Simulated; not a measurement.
# Bi3B2: a trial structure relaxed, part 2 of 2

Where does this trial cell of Bi3B2 go when cell and atoms are let free?

DFT PBE, scalar-relativistic, plane waves, PAW.

**4. Relaxation on the finer mesh**

The end of the coarse run is made exact in the group found at a tolerance of 0.06 Å and reduced to its primitive cell.

File input.yaml:

```yaml
crystal:
  lattice:
    - [4.99728737, 0.0, 0.0]
    - [0.0, 4.99728737, 0.0]
    - [0.0, 0.0, 4.99728737]
  atoms:
    - { symbol: B, position: [0.0, 0.0, 0.0] }
    - { symbol: B, position: [0.5, 0.5, 0.5] }
    - { symbol: Bi, position: [0.0, 0.5, 0.5] }
    - { symbol: Bi, position: [0.5, 0.0, 0.5] }
    - { symbol: Bi, position: [0.5, 0.5, 0.0] }
basis:
  ecutwfc: 420
kpoints:
  mp_grid: { grid: [8, 8, 8] }
hamiltonian:
  xc: pbe
scf:
  occupations: { method: gaussian, width: 0.1 }
output:
  forces: true
  stress: true
  eigenvalues: true
  write_density: true
  write_potential: true
  elf: true
  volumetric_format: npy
relax:
  adjacent_minimum: "off"
  f_tol: 0.01
  max_steps: 80
  cell: { stress_tol: 0.05 }
```

Command:

```
dft run input.yaml --threads 1 --pin off --max-ram 2048MiB --backend cpu --events-out ev --progress --plain --runs-dir out
```

Output:

```text
Warning: RAYON_NUM_THREADS=1 ignored (pool sized by the plan → 1); use --threads N
Engine: dft, aarch64-unknown-linux-gnu
Pseudopotentials: kind: paw
Pseudopotential: B, paw, valence charge 3, recommended cutoff 420 eV (normal), B.paw
Pseudopotential: Bi, paw, valence charge 15, recommended cutoff 420 eV (normal), Bi.paw
Functional definition: PBE
  parameter kappa = 0.804
  parameter beta = 0.06672455060314922
  exchange = pbe_x(kappa = kappa, mu = beta*pi^2/3)
  correlation = pbe_c(beta = beta)
Crystal: 5 atoms, lattice volume = 124.797 Å³
Basis set: ecut = 420 eV, 2469 PW (Γ), exchange–correlation on 72×72×72 points (8 copies of the dense FFT grid, shifted against one another)
Bands: 31, of which v1, the nominal top of the filled ones, is band 26 counted from 1 (25 counted from 0)
Symmetry: 48 space group operations
Space group: Pm-3m (ITA 221), of the structure as read, at distance tolerance 5.0e-5 Å
k-points: 35 of 512
Non-local potential: B, projectors of the file, l = 0: 2, l = 1: 2, l = 2: 1
Non-local potential: Bi, projectors of the file, l = 0: 2, l = 1: 2, l = 2: 2, l = 3: 2
PAW form: soft (Blöchl's): semilocal exchange-correlation on the pseudo side does not see the compensation charge
PAW one-centre angular grid: B, 110 points (default); XC on 64 Gauss nodes
PAW one-centre angular grid: Bi, 590 points (default); XC on 64 Gauss nodes
Initial density: superposition of atomic densities (neutral atoms: chi_scale 0, normalization atom), corrected by the library's trained network
Initial wavefunctions: pseudopotential atomic-orbital guess
Functional: x = pbe(κ = 0.804, μ = 0.2195149727645171), c = pbe(β = 0.06672455060314922)
SCF iter   1: F=—  HF=-37493.918382 eV  |F-HF|=—  |Δ(HF+E_count)|=         —  Δρ=4.68e-3  dr2=9.35e-2  ethr=1.77e-3  ⟨swp⟩=7.2  Hψ=4797  notcnv=0
preconditioner: auto → Kerker (q_TF=auto, 2.350 Å⁻¹)  [metal: Δε(μ)=0.043 eV  Ē_g=17.280 eV  σ=0.100 eV  W_gap=0.23  n_scr=26 (ndim 8)  ℏωp=23.7 eV  f_vac=0.000  D(μ)=3.76/eV (n_scr^D=26)]
SCF iter   2: F=—  HF=-37493.904864 eV  |F-HF|=—  |Δ(HF+E_count)|=   1.35e-2  Δρ=1.10e-3  dr2=2.34e-3  ethr=1.83e-4  ⟨swp⟩=1.1  Hψ=1371  notcnv=0
SCF iter   3: F=—  HF=-37493.904792 eV  |F-HF|=—  |Δ(HF+E_count)|=   7.22e-5  Δρ=5.25e-4  dr2=3.67e-4  ethr=4.58e-6  ⟨swp⟩=2.0  Hψ=1286  notcnv=0
SCF iter   4: F=—  HF=-37493.904870 eV  |F-HF|=—  |Δ(HF+E_count)|=   7.76e-5  Δρ=1.26e-4  dr2=2.81e-5  ethr=7.20e-7  ⟨swp⟩=2.9  Hψ=1941  notcnv=0
SCF iter   5: F=—  HF=-37493.904823 eV  |F-HF|=—  |Δ(HF+E_count)|=   4.70e-5  Δρ=3.18e-5  dr2=2.90e-6  ethr=5.50e-8  ⟨swp⟩=2.0  Hψ=1280  notcnv=0
SCF iter   6: F=—  HF=-37493.904823 eV  |F-HF|=—  |Δ(HF+E_count)|=   3.35e-9  Δρ=9.64e-6  dr2=1.78e-7  ethr=5.68e-9  ⟨swp⟩=2.0  Hψ=1422  notcnv=0
SCF iter   7: F=-37493.904823 eV  HF=-37493.904823 eV  |F-HF|=1.46e-10  |Δ(HF+E_count)|=  6.98e-10  Δρ=2.94e-6  dr2=1.74e-8  ethr=1.96e-10  ⟨swp⟩=11.8  Hψ=7731  notcnv=0
SCF 1 converged in 7 iterations: F = -37493.904823 eV  dr2 = 1.74e-8
relax step   1: F+E_penalty+E_count = -37493.90482258 eV  Δ(F+E_penalty+E_count) = +0.000e0 eV  max|allowed force component| = 1.053e-28 eV/Å  Δτ_max = 0.0000 Å  P = +0.544 GPa  Ω = 124.797 Å³  (7 SCF iters, dr2 threshold 1.00e-7 eV, accepted)
Crystal: 5 atoms, lattice volume = 127.331 Å³
Basis set: ecut = 420 eV, 2517 PW (Γ), exchange–correlation on 72×72×72 points (8 copies of the dense FFT grid, shifted against one another)
Initial density: handed on by an earlier stage of this run
Initial wavefunctions: those handed on with the density
iter 1 solved again at ethr=1.16e-5 eV; its pass at ethr=3.10e-3 eV (dr2=5.92e-3 eV) is discarded
SCF iter   1: F=—  HF=-37493.906087 eV  |F-HF|=—  |Δ(HF+E_count)|=         —  Δρ=1.40e-3  dr2=6.21e-3  ethr=1.16e-5  ⟨swp⟩=1.9  Hψ=5941  notcnv=0
preconditioner: auto → Kerker (q_TF=auto, 2.342 Å⁻¹)  [metal: Δε(μ)=0.053 eV  Ē_g=17.285 eV  σ=0.100 eV  W_gap=0.28  n_scr=26 (ndim 8)  ℏωp=23.5 eV  f_vac=0.000  D(μ)=3.70/eV (n_scr^D=26)]
SCF iter   2: F=—  HF=-37493.904834 eV  |F-HF|=—  |Δ(HF+E_count)|=   1.25e-3  Δρ=4.71e-4  dr2=7.19e-4  ethr=1.16e-5  ⟨swp⟩=2.0  Hψ=1306  notcnv=0
SCF iter   3: F=—  HF=-37493.904692 eV  |F-HF|=—  |Δ(HF+E_count)|=   1.42e-4  Δρ=1.28e-4  dr2=2.27e-5  ethr=1.41e-6  ⟨swp⟩=2.0  Hψ=1335  notcnv=0
SCF iter   4: F=—  HF=-37493.904626 eV  |F-HF|=—  |Δ(HF+E_count)|=   6.57e-5  Δρ=4.04e-5  dr2=4.85e-6  ethr=4.44e-8  ⟨swp⟩=2.2  Hψ=1364  notcnv=0
SCF iter   5: F=-37493.904627 eV  HF=-37493.904627 eV  |F-HF|=7.84e-8  |Δ(HF+E_count)|=   2.61e-7  Δρ=1.10e-5  dr2=1.62e-7  ethr=9.80e-10  ⟨swp⟩=9.2  Hψ=8840  notcnv=0
SCF 2 converged in 5 iterations: F = -37493.904627 eV  dr2 = 1.62e-7
relax step   2: F+E_penalty+E_count = -37493.90462663 eV  Δ(F+E_penalty+E_count) = +1.960e-4 eV  max|allowed force component| = 4.181e-29 eV/Å  Δτ_max = 0.0000 Å  P = -0.449 GPa  Ω = 127.331 Å³  energy of the carried Pulay correction = -8.207e-4 eV  (5 SCF iters, dr2 threshold 5.00e-7 eV, accepted)
Crystal: 5 atoms, lattice volume = 126.173 Å³
iter 1 solved again at ethr=2.06e-6 eV; its pass at ethr=3.10e-3 eV (dr2=1.05e-3 eV) is discarded
SCF iter   1: F=—  HF=-37493.907024 eV  |F-HF|=—  |Δ(HF+E_count)|=         —  Δρ=6.36e-4  dr2=1.26e-3  ethr=2.06e-6  ⟨swp⟩=2.8  Hψ=5848  notcnv=0
preconditioner: auto → Kerker (q_TF=auto, 2.346 Å⁻¹)  [metal: Δε(μ)=0.061 eV  Ē_g=17.291 eV  σ=0.100 eV  W_gap=0.31  n_scr=26 (ndim 8)  ℏωp=23.6 eV  f_vac=0.000  D(μ)=3.73/eV (n_scr^D=26)]
SCF iter   2: F=—  HF=-37493.906764 eV  |F-HF|=—  |Δ(HF+E_count)|=   2.60e-4  Δρ=2.06e-4  dr2=1.36e-4  ethr=2.06e-6  ⟨swp⟩=2.0  Hψ=1317  notcnv=0
SCF iter   3: F=—  HF=-37493.906660 eV  |F-HF|=—  |Δ(HF+E_count)|=   1.04e-4  Δρ=5.62e-5  dr2=4.55e-6  ethr=2.66e-7  ⟨swp⟩=2.0  Hψ=1328  notcnv=0
SCF iter   4: F=—  HF=-37493.906660 eV  |F-HF|=—  |Δ(HF+E_count)|=   2.68e-7  Δρ=1.81e-5  dr2=8.89e-7  ethr=9.80e-10  ⟨swp⟩=12.3  Hψ=9757  notcnv=0
SCF iter   5: F=-37493.906660 eV  HF=-37493.906660 eV  |F-HF|=1.43e-8  |Δ(HF+E_count)|=   3.18e-8  Δρ=4.76e-6  dr2=2.87e-8  ethr=9.80e-10  ⟨swp⟩=9.3  Hψ=7222  notcnv=0
SCF 3 converged in 5 iterations: F = -37493.906660 eV  dr2 = 2.87e-8
relax step   3: F+E_penalty+E_count = -37493.90666018 eV  Δ(F+E_penalty+E_count) = -2.034e-3 eV  max|allowed force component| = 4.383e-29 eV/Å  Δτ_max = 0.0000 Å  P = -0.007 GPa  Ω = 126.173 Å³  energy of the carried Pulay correction = -4.477e-4 eV  (5 SCF iters, dr2 threshold 5.00e-7 eV, accepted)
Initial wavefunctions: pseudopotential atomic-orbital guess (no wavefunctions were taken with the density)
iter 1 solved again at ethr=1.13e-7 eV; its pass at ethr=3.10e-3 eV (dr2=5.78e-5 eV) is discarded
SCF iter   1: F=—  HF=-37493.907092 eV  |F-HF|=—  |Δ(HF+E_count)|=         —  Δρ=6.08e-5  dr2=1.65e-7  ethr=1.13e-7  ⟨swp⟩=3.2  Hψ=8203  notcnv=0
preconditioner: auto → Kerker (q_TF=auto, 2.346 Å⁻¹)  [metal: Δε(μ)=0.062 eV  Ē_g=17.297 eV  σ=0.100 eV  W_gap=0.32  n_scr=26 (ndim 8)  ℏωp=23.6 eV  f_vac=0.000  D(μ)=3.72/eV (n_scr^D=26)]
SCF iter   2: F=—  HF=-37493.907075 eV  |F-HF|=—  |Δ(HF+E_count)|=   1.76e-5  Δρ=3.09e-5  dr2=5.02e-8  ethr=3.24e-10  ⟨swp⟩=2.6  Hψ=1967  notcnv=0
SCF iter   3: F=—  HF=-37493.907086 eV  |F-HF|=—  |Δ(HF+E_count)|=   1.11e-5  Δρ=1.54e-6  dr2=4.07e-9  ethr=9.85e-11  ⟨swp⟩=2.0  Hψ=1378  notcnv=0
SCF iter   4: F=—  HF=-37493.907086 eV  |F-HF|=—  |Δ(HF+E_count)|=   2.25e-9  Δρ=9.10e-7  dr2=9.00e-10  ethr=7.98e-12  ⟨swp⟩=2.0  Hψ=1305  notcnv=0
SCF iter   5: F=—  HF=-37493.907086 eV  |F-HF|=—  |Δ(HF+E_count)|=   5.03e-9  Δρ=2.30e-7  dr2=8.42e-11  ethr=1.77e-12  ⟨swp⟩=2.0  Hψ=1304  notcnv=0
SCF iter   6: F=-37493.907086 eV  HF=-37493.907086 eV  |F-HF|=1.46e-11  |Δ(HF+E_count)|=  1.46e-10  Δρ=7.38e-8  dr2=1.04e-11  ethr=1.00e-12  ⟨swp⟩=6.2  Hψ=5209  notcnv=0
SCF 4 converged in 6 iterations: F = -37493.907086 eV  dr2 = 1.04e-11
relax step   4: F+E_penalty+E_count = -37493.90708588 eV  Δ(F+E_penalty+E_count) = -4.257e-4 eV  max|allowed force component| = 2.762e-29 eV/Å  Δτ_max = 0.0000 Å  P = -0.006 GPa  Ω = 126.173 Å³  stress off target by 6.30e-3 GPa  SCF on the basis re-selected at this cell (its energy is not comparable with the rows above)  (6 SCF iters)
basis re-selected at this cell: Δ(F+E_penalty+E_count) = -4.257e-4 eV, ΔP = +0.001 GPa vs the last step (what re-selecting the basis moved, of the pressure what is left beyond the Pulay correction that the steps carried, after the strain that the cell walked since its last selection, with what the two solves' SCF thresholds leave and, on support functions, any second-order correction that the steps lacked; it is no measure of the basis error at this ecutwfc). This SCF's stress stands 6.30e-3 GPa from its target on what of the cell is left free (relax.cell.stress_tol is 5.00e-2 GPa) and its largest allowed force component is 2.76e-29 eV/Å (relax.f_tol is 1.00e-2 eV/Å): within both
SCF converged after 6 iterations
Free energy (F): -37493.907086 eV
Harris-Foulkes:  -37493.907086 eV  (|F-HF|=1.46e-11)
Internal energy: -37493.888498 eV  (E = F + TS)
E sigma→0 (E₀):  -37493.897792 eV
Entropy (-TS):   -0.018588 eV (-3.718 meV/atom)
Fermi energy:    9.259239 eV
--- Per-component energies (eV) ---
  E_band       = -331.132060
  E_kinetic    = 980.407082
  E_local      = -4926.479682  (includes V_loc(G=0)·N_el)
  E_nonlocal   = 1711.171482
  E_hartree    = 1633.384492
  E_xc         = -511.118007
  E_vxc        = -499.694463  (∫ρ·V_xc dr)
  E_paw        = -32146.173788  (= ΣΔE_a)
  E_vpaw       = -863.304222  (= ΣTr[D̂ρ^β])
  E_aug_tail   = -0.001290  (compensation charges beyond the density's cutoff)
  E_ewald      = -4235.078786
  E_smearing   = -0.018588  (= −TS)
  E_closure    = 0.000000  (closes the sum)
  Σ components = -37493.907086   (vs F -37493.907086, Δ=0.00e0)
--- Forces (eV/Å), atoms counted from 1 ---
  atom   1  B     -0.00000000    -0.00000000     0.00000000
  atom   2  B      0.00000000     0.00000000    -0.00000000
  atom   3  Bi     0.00000000    -0.00000000     0.00000000
  atom   4  Bi     0.00000000     0.00000000     0.00000000
  atom   5  Bi     0.00000000    -0.00000000     0.00000000
  max |Σ_I F_I| component: 7.22e-29 eV/Å
--- Stress (GPa, compression-positive) ---
       -0.006303      -0.000000      -0.000000
       -0.000000      -0.006303       0.000000
       -0.000000       0.000000      -0.006303
  P = ⅓ Tr σ = -0.0063 GPa (-0.063 kbar)
--- Band table (eV; the first three rows and the last of 35) ---
  k-point 0: bands = ["-13.8627", "-13.8095", "-13.8095", "-13.8095", "-13.7544", "-13.7544", "-13.7004", "-13.7004", "-13.7004", "-13.6811", "-13.6811", "-13.6494", "-13.6053", "-13.6053", "-13.6053", "-4.2688", "-0.3564", "-0.3564", "4.0226", "4.0703", "4.0703", "4.0703", "6.8143", "8.8429", "8.8429", "8.8429", "10.0940", "10.0940", "10.0940", "12.7814", "12.7814"]
  k-point 1: bands = ["-13.8564", "-13.8087", "-13.8024", "-13.8024", "-13.7540", "-13.7507", "-13.7012", "-13.7005", "-13.7005", "-13.6869", "-13.6810", "-13.6528", "-13.6132", "-13.6132", "-13.6053", "-4.1957", "-0.6149", "-0.3468", "3.6256", "4.1396", "4.1396", "4.8090", "6.6581", "8.7598", "8.7598", "9.1623", "9.8276", "9.9564", "9.9564", "12.5038", "12.6046"]
  k-point 2: bands = ["-13.8391", "-13.8065", "-13.7819", "-13.7819", "-13.7531", "-13.7407", "-13.7033", "-13.7028", "-13.7008", "-13.7008", "-13.6808", "-13.6621", "-13.6354", "-13.6354", "-13.6053", "-3.9864", "-1.2096", "-0.3234", "3.5862", "4.3253", "4.3253", "5.1604", "7.0064", "8.4072", "8.4072", "9.3203", "9.8375", "9.8914", "9.8914", "11.8405", "12.1654"]
  k-point 34: bands = ["-13.7899", "-13.7899", "-13.7899", "-13.7651", "-13.7651", "-13.7651", "-13.7500", "-13.6866", "-13.6866", "-13.6823", "-13.6823", "-13.6823", "-13.6317", "-13.6317", "-13.6317", "-1.7277", "-1.7277", "-1.7277", "0.0515", "4.1294", "5.2090", "5.2090", "5.2090", "11.2042", "11.2042", "11.2042", "11.7920", "11.7920", "11.9261", "11.9261", "11.9261"]
--- Relaxed structure (3 steps of the walk, 3 accepted, 1 SCFs on fresh bases) ---
  F+E_penalty+E_count = -37493.90708588 eV   max|allowed force component| = 2.762e-29 eV/Å   (the final SCF, on the basis selected at the relaxed cell)
  cell:  # Å, volume = 126.1728 Å³
    - [5.015588152043168, 6.419766481290786e-34, -6.419766481290786e-35]
    - [2.5679065925163148e-34, 5.015588152043168, -6.419766481290786e-35]
    - [-6.419766481290786e-35, -6.419766481290786e-35, 5.015588152043168]
  atoms:
    - { symbol: B, position: [-2.0072660201462337e-36, -8.029064068284205e-38, 1.6861034562885446e-36] }
    - { symbol: B, position: [0.5, 0.5, 0.5] }
    - { symbol: Bi, position: [4.014532038208134e-37, 0.5, 0.5] }
    - { symbol: Bi, position: [0.5, 1.1240689710085796e-36, 0.5] }
    - { symbol: Bi, position: [0.5, 0.5, -3.211625631192704e-37] }
```

It took 31 s on 1 thread of Arm Neoverse V2, shared host; peak memory 0.42 GiB.

The steps of the relaxation:

```csv
step,E - E(step 1) (eV/cell),largest force component (eV/Å),pressure (GPa),volume (Å³)
1,0.0000,0.0000,0.54,124.80
2,0.0002,0.0000,-0.45,127.33
3,-0.0018,0.0000,-0.01,126.17
4,-0.0023,0.0000,-0.01,126.17
```

Step 1 is the start. Step 4 repeats the geometry before it on a plane-wave basis chosen anew for that cell, so its energy need not be comparable with the rows above.

|  | before | after | change |
| --- | --- | --- | --- |
| a (Å) | 4.997 | 5.016 | +0.4 % |
| b (Å) | 4.997 | 5.016 | +0.4 % |
| c (Å) | 4.997 | 5.016 | +0.4 % |
| volume (Å³/atom) | 24.96 | 25.23 | +1.1 % |
| shortest distance (Å) | 2.499 | 2.508 | +0.4 % |
| space group (0.01 Å) | Pm-3m | Pm-3m | same |

Forces and stress were held to the start's 48 operations: a distortion of lower symmetry was not tested.

Density in a lattice plane of the grid's cell (edges 5.02 and 5.02 Å, at 0.500 of the third edge), which holds B and Bi.

Ten even steps from '0' (0.03 e/Å³) to '9' (8.19 e/Å³):
```
000000001367876310000000
000000000235553200000000
000000000012221000000000
000000000000000000000000
000000000000000000000000
000000000000000000000000
221000000000000000000012
553200000000000000000235
876310000000000000001367
996410000000000000001469
876310000000000000001367
553200000000000000000235
221000000000000000000012
000000000000000000000000
000000000000000000000000
000000000000000000000000
000000000012221000000000
000000000235553200000000
000000001367876310000000
000000001469996410000000
```
Columns run along the first of these edges and rows up along the second, over one cell in 24 and 20 even steps from the bottom left corner. Atoms in the plane (fractional): B at (0.50, 0.50), Bi at (0.00, 0.50), Bi at (0.50, 1.00).

ELF in the same plane.

Ten even steps from ' ' (0.02) to '@' (0.73):
```
    ..::--==++++++==::......::==++++++==--::..  
........::--==++++++==::::::==++++++==--::......
::::::::::::--==++++++++++++++++++==--::::::::::
======--::::::--====++++++++++====--::::::--====
++++++==--::::----==++++++++++==----::::--==++++
**++++++==------==**####%%####**==------==++++++
++++++++++====++**%%@@@@@@@@@@%%**++====++++++++
::::==++++==++**%%@@%%##**##%%@@%%**++==++++==::
....::==++++++##@@@@**::  ::**@@@@##++++++==::..
**....--++++++##@@%%==      ==%%@@##++++++--....
....::==++++++##@@@@**::  ::**@@@@##++++++==::..
::::==++++==++**%%@@%%##**##%%@@%%**++==++++==::
++++++++++====++**%%@@@@@@@@@@%%**++====++++++++
**++++++==------==**####%%####**==------==++++++
++++++==--::::----==++++++++++==----::::--==++++
======--::::::--====++++++++++====--::::::--====
::::::::::::--==++++++++++++++++++==--::::::::::
........::--==++++++==::::::==++++++==--::......
    ..::--==++++++==::......::==++++++==--::..  
    ..::--++++++++--....**....--++++++++--::..  
```
Columns run along the first of these edges and rows up along the second, over one cell in 24 and 20 even steps from the bottom left corner. Atoms in the plane (fractional): B at (0.50, 0.50), Bi at (0.00, 0.50), Bi at (0.50, 1.00).

Both are smooth fields of the valence electrons: close to the nuclei they are not physical.

Outside the cores ELF peaks at 0.88 in the shell around B, 0.8 Å from B.

**5. A further run, with the input changed**

File input.yaml:

```yaml
crystal:
  lattice:
    - [5.015588152, 0.0, 0.0]
    - [0.0, 5.015588152, 0.0]
    - [0.0, 0.0, 5.015588152]
  atoms:
    - { symbol: B, position: [0.0, 0.0, 0.0] }
    - { symbol: B, position: [0.5, 0.5, 0.5] }
    - { symbol: Bi, position: [0.0, 0.5, 0.5] }
    - { symbol: Bi, position: [0.5, 0.0, 0.5] }
    - { symbol: Bi, position: [0.5, 0.5, 0.0] }
basis:
  ecutwfc: 420
kpoints:
  mp_grid: { grid: [8, 8, 8] }
hamiltonian:
  xc: pbe
scf:
  occupations: { method: gaussian, width: 0.1 }
  max_iter: 60
output:
  forces: true
  eigenvalues: true
  stress: true
magnetization:
  spin_polarized: true
  initial_magnetization: 40
```

Command:

```
dft run input.yaml --threads 1 --pin off --max-ram 2048MiB --backend cpu --events-out ev --progress --plain --runs-dir out
```

Output (excerpt; [...] marks lines left out):

```text
Warning: RAYON_NUM_THREADS=1 ignored (pool sized by the plan → 1); use --threads N
[...]
[... 4 set-up lines as earlier in the session ...]
[...]
Crystal: 5 atoms, lattice volume = 126.173 Å³
Basis set: ecut = 420 eV, 2517 PW (Γ), exchange–correlation on 72×72×72 points (8 copies of the dense FFT grid, shifted against one another)
Bands: 55, of which v1, the nominal top of the filled ones, is band 26 counted from 1 (25 counted from 0)
[... 2 set-up lines as earlier in the session ...]
Magnetic group: BNS 221.92 (UNI 1594), of the structure as read, at distance tolerance 5.0e-5 Å
k-points: 35 of 512
[...]
Starting moments: Σ|m| = 40 μB on 5 of 5 sites
[...]
WARN: the starting moments were not kept: the SCF closed with an absolute magnetisation of 8.4e-6 μB, where they sum to 40 μB in size (5 sites). That is at most 0.1 of that sum. Measured as dr2_m measures the in/out step, that magnetisation stands 2.0e-12 eV from none, at or under the [...]
SCF converged after 17 iterations
Magnetization: 0.0000 μB (25.5000 up, 25.5000 down)
Absolute magnetization: 0.0000 μB (∫|ρ↑−ρ↓|, with the PAW one-centre terms)
Spin contamination: 0.0000 ħ² per cell (⟨S²⟩ above its minimum at these occupations)
Per-site moments (μB) at R_I (Å): [(1.932121083882301e-6, 1.4629545124912182), (-9.720630733997667e-7, 1.03446505635), (1.3819180006980887e-7, 1.03446505635), (1.381917999122571e-7, 1.03446505635), (1.3819180009274385e-7, 1.03446505635)]
Free energy (F): -37493.907086 eV
[...]
E sigma→0 (E₀):  -37493.897792 eV
Entropy (-TS):   -0.018588 eV (-3.718 meV/atom)
Fermi energy:    9.259240 eV
[...]
--- Forces (eV/Å), atoms counted from 1 ---
  atom   1  B     -0.00000000     0.00000000    -0.00000000
  atom   2  B      0.00000000    -0.00000000     0.00000000
  atom   3  Bi     0.00000000     0.00000000     0.00000000
  atom   4  Bi     0.00000000    -0.00000000     0.00000000
  atom   5  Bi     0.00000000     0.00000000    -0.00000000
[...]
--- Stress (GPa, compression-positive) ---
       -0.006304       0.000000       0.000000
        0.000000      -0.006304       0.000000
        0.000000       0.000000      -0.006304
  P = ⅓ Tr σ = -0.0063 GPa (-0.063 kbar)
--- Band table (eV; the first three rows and the last of 70) ---
[...]
```

Wall time 39 s (1 thread of Arm Neoverse V2, shared host); peak memory 0.57 GiB.

**6. Can this result be trusted?**

The program finished normally, with warnings (seeded moment not kept). Its log warns: «the starting moments were not kept: the SCF closed with an absolute magnetisation of 8.4e-6 μB, where they sum to 40 μB in size (5 sites) ...»

In the input, magnetization.spin_polarized is true; magnetization.initial_magnetization is 40. The risk: unrealistic starting moment. The run ends with a total moment of 0.00 μB. Here it did no harm, as the sound run's energy shows (within 1 meV an atom).

To undo it: delete magnetization.spin_polarized and magnetization.initial_magnetization (the default then holds).

| run | ending | energy change | pressure (GPa) | gap (eV) | force (eV/Å) | cycles | time |
| --- | --- | --- | --- | --- | --- | --- | --- |
| step 4 | converged | 0 | 0.0 | 0.00 | 0.00 | - | 31 s |
| altered | converged | 0.0 meV/atom | 0.0 | 0.00 | 0.00 | 17 | 39 s |

With the changed spin polarisation the energy stays within 0.5 meV/atom: no moment survives, so both runs end on the same non-magnetic state.

**7. Results**

What follows sums up all 2 parts. Changes of volume or cell count from the first structure of part 1.

```
                              quantity                                                                      value
symmetry at the end (tolerance 0.05 Å)                                                space group Pm-3m (No. 221)
                     conventional cell  a = 5.016 Å, b = 5.016 Å, c = 5.016 Å, α = 90.00°, β = 90.00°, γ = 90.00°
                                volume                                                              25.23 Å³/atom
              energy over the elements                                                              +1.52 eV/atom
                       gap on the mesh                                                               none (metal)
```

In words: The space group Pm-3m (No. 221) is kept, and the volume per atom grows by 1.1 % from the first guess. The formation energy is positive, so the separate elements lie lower. No finished test with a distortion of lower symmetry is shown, so the end may be a saddle point. Spin-orbit coupling is left out for Bi.
